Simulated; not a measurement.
# FH4NO2Zr: molecular dynamics, part 2 of 2

Aim: follow the molecule's vibrations and see whether its bonds hold. The start is relaxed first. Runs: 150 steps of 1 fs at constant energy, with velocities drawn for 400 K; 150 steps of 0.5 fs under a Nosé-Hoover thermostat, set from 200 K to 600 K by a schedule.

RHF/def2-SVP.

**10. What the atoms did**

One step in 11; energies are changes from step 0:

```csv
time (fs),T (K),potential energy change (meV/atom),conserved energy change (meV/atom)
0.0,200,0.0,0.00
5.5,148,5.3,0.01
11.0,234,-3.0,-0.12
16.5,191,2.0,0.00
22.0,176,3.9,-0.03
27.5,132,9.2,0.01
33.0,186,5.6,-0.10
38.5,205,7.1,0.00
44.0,199,13.7,0.17
49.5,284,12.5,0.08
55.0,312,21.2,0.15
60.5,519,15.4,0.04
66.0,440,45.1,0.51
71.5,822,33.5,0.39
75.0,779,59.0,0.90
```

time (fs), T (K) and a bar:
```
      0.0        200 ###
      3.5        164 #
      6.5        183 ##
     10.0        220 ####
     13.0        179 ##
     16.5        191 ###
     19.5        223 ####
     23.0        165 #
     26.0        130 
     29.5        172 ##
     32.5        172 ##
     36.0        143 #
     39.0        192 ###
     42.5        253 #####
     45.5        247 #####
     49.0        265 ######
     52.0        322 ########
     55.5        324 ########
     58.5        357 ##########
     62.0        476 ###############
     65.0        503 ################
     68.5        686 ########################
     71.5        822 ##############################
     75.0        779 ############################
```

**11. Frames from the trajectory**

Positions (Å) and forces (eV/Å):

```xyz
9
time_fs=9.5 T=199 dE=0.0040
Zr   -0.162   -0.080   -0.045    0.661   -0.031   -1.000
O    -0.544   -0.207    1.827    0.261    0.106   -0.668
H    -0.780   -0.369    2.706   -0.220   -0.133    1.009
O     1.713   -0.214   -0.596   -2.242    0.574    0.843
H     2.542   -0.479   -0.880    1.478   -0.436   -0.447
N    -0.913    1.716   -0.758    1.005   -0.784    0.149
H    -1.865    1.924   -0.629   -1.381    0.225    0.218
H    -0.504    2.545   -1.138    0.392    0.036   -0.190
F    -1.064   -1.627   -0.804    0.048    0.443    0.085
9
time_fs=19.0 T=223 dE=-0.0106
Zr   -0.154   -0.070   -0.062   -0.927   -0.181    0.338
O    -0.558   -0.240    1.817   -0.243   -0.306    1.467
H    -0.799   -0.457    2.727    0.432    0.387   -1.476
O     1.684   -0.221   -0.569   -0.145    0.265    0.045
H     2.501   -0.522   -0.897    0.648   -0.164   -0.150
N    -0.926    1.736   -0.726    0.912   -1.037    0.037
H    -1.879    2.003   -0.686   -0.647    0.405    0.022
H    -0.388    2.417   -1.224   -0.080    0.261   -0.137
F    -1.058   -1.644   -0.754    0.048    0.369   -0.146
9
time_fs=28.0 T=145 dE=0.0715
Zr   -0.154   -0.063   -0.076   -1.362   -0.433    1.388
O    -0.565   -0.271    1.807   -0.161   -0.267    1.551
H    -0.776   -0.505    2.726    0.440    0.472   -1.790
O     1.675   -0.224   -0.550    1.843   -0.273   -0.736
H     2.525   -0.533   -0.857   -0.780    0.358    0.384
N    -0.927    1.728   -0.702    0.576    0.083   -0.694
H    -1.816    2.169   -0.704   -0.795    0.003    0.395
H    -0.381    2.315   -1.307    0.348    0.018   -0.067
F    -1.052   -1.645   -0.712   -0.109    0.040   -0.430
9
time_fs=37.5 T=215 dE=0.0459
Zr   -0.165   -0.059   -0.079    0.291   -0.521    0.896
O    -0.560   -0.297    1.788    0.204    0.383   -0.213
H    -0.716   -0.530    2.678   -0.055   -0.084    0.351
O     1.708   -0.225   -0.549    1.305   -0.240   -0.408
H     2.614   -0.502   -0.741   -1.471    0.468    0.346
N    -0.920    1.732   -0.713    0.010   -0.471    0.063
H    -1.784    2.211   -0.514    0.359    0.129   -0.262
H    -0.329    2.217   -1.362   -0.326    0.573   -0.157
F    -1.050   -1.644   -0.684   -0.317   -0.238   -0.616
9
time_fs=47.0 T=235 dE=0.1237
Zr   -0.175   -0.059   -0.073    1.645   -0.641   -0.406
O    -0.545   -0.311    1.773    0.340    1.081   -1.975
H    -0.643   -0.555    2.635   -0.345   -0.748    2.702
O     1.744   -0.215   -0.555   -1.637    0.302    0.312
H     2.655   -0.422   -0.561    0.363   -0.095   -0.030
N    -0.898    1.730   -0.745   -1.137    1.601    0.265
H    -1.646    2.321   -0.345    0.638   -1.064   -0.155
H    -0.523    2.348   -1.448    0.340   -0.396   -0.176
F    -1.061   -1.653   -0.680   -0.207   -0.041   -0.535
9
time_fs=56.0 T=330 dE=0.1942
Zr   -0.173   -0.066   -0.070    0.602   -0.246   -1.002
O    -0.524   -0.307    1.788    0.152    0.714   -0.471
H    -0.592   -0.598    2.664   -0.129   -0.291    0.972
O     1.730   -0.193   -0.546   -3.024    0.348   -0.062
H     2.613   -0.317   -0.372    2.245   -0.330    0.301
N    -0.887    1.766   -0.788   -0.227   -1.233    1.652
H    -1.506    2.205   -0.086    0.606    0.219   -1.461
H    -0.644    2.306   -1.599   -0.392    0.367    0.347
F    -1.086   -1.665   -0.702    0.167    0.452   -0.277
9
time_fs=65.5 T=469 dE=0.3624
Zr   -0.166   -0.078   -0.075   -2.146   -0.207    0.431
O    -0.487   -0.276    1.837    0.061   -0.670    1.940
H    -0.567   -0.653    2.750    0.190    1.081   -2.545
O     1.670   -0.159   -0.512    0.299   -0.213   -0.273
H     2.548   -0.177   -0.219    1.133   -0.048    0.068
N    -0.857    1.747   -0.799   -1.631    2.208    1.063
H    -1.357    2.419   -0.147    0.969   -1.726   -0.563
H    -0.976    2.320   -1.635    0.662   -1.088   -0.043
F    -1.113   -1.661   -0.749    0.462    0.663   -0.078
9
time_fs=75.0 T=779 dE=0.5307
Zr   -0.176   -0.099   -0.077   -2.065    0.122    1.505
O    -0.419   -0.211    1.878   -0.310   -1.094    1.675
H    -0.560   -0.643    2.766    0.430    1.347   -2.691
O     1.656   -0.123   -0.461    4.217    0.044    0.344
H     2.605    0.006   -0.233   -2.269   -0.352   -0.756
N    -0.846    1.731   -0.784   -0.308   -0.135    1.346
H    -1.094    2.469   -0.056    0.202   -1.183   -2.663
H    -1.073    1.815   -1.786   -0.105    1.033    1.439
F    -1.130   -1.621   -0.822    0.208    0.216   -0.200
```

Reading of run 2. Under a schedule from 200 to 600 K over 75 fs, the atoms average 783 K over the last tenth of the run. The conserved energy strays from its start by at most 0.90 meV/atom, 3.0 % of the mean kinetic energy, fair for a step of 0.5 fs. The bonds all hold.

**12. Outcome**

This closing draws on all 2 parts.

```
                                     quantity                                    value
                      relaxation of the start                 17 moves, 1.587 eV lower
                                run 1: length                        150 steps of 1 fs
      run 1: temperature, first and last step                            400 and 255 K
              run 1: temperature, second half             mean 194 K, from 94 to 320 K
         run 1: potential energy, second half  +22 meV/atom from this run's first step
    run 1: largest change of the total energy                            2.91 meV/atom
                run 1: bonds formed or broken                                        0
                                run 2: length                      150 steps of 0.5 fs
      run 2: temperature, first and last step                            200 and 779 K
              run 2: temperature, second half            mean 422 K, from 190 to 905 K
         run 2: potential energy, second half  +22 meV/atom from this run's first step
run 2: largest change of the conserved energy                            0.90 meV/atom
                run 2: bonds formed or broken                                        0
```

**Reading.** Mean temperatures of the second halves: 194 K, 422 K. No bond formed or broke in any run. 75 fs on 9 atoms is far too short and small for converged averages. The nuclei move classically, without zero-point motion, which matters most for hydrogen.

Cost: 3 timed runs behind this (inputs of 9 atoms) took 60 s to 6.7 min of wall time each, on one thread of Arm Neoverse V2. Launch command: `dft run input.yaml --threads 1 --pin off --max-ram 2048MiB --backend cpu --events-out ev --progress --plain --runs-dir out`. The hosts were shared, so the times are rough. The program was a development build.
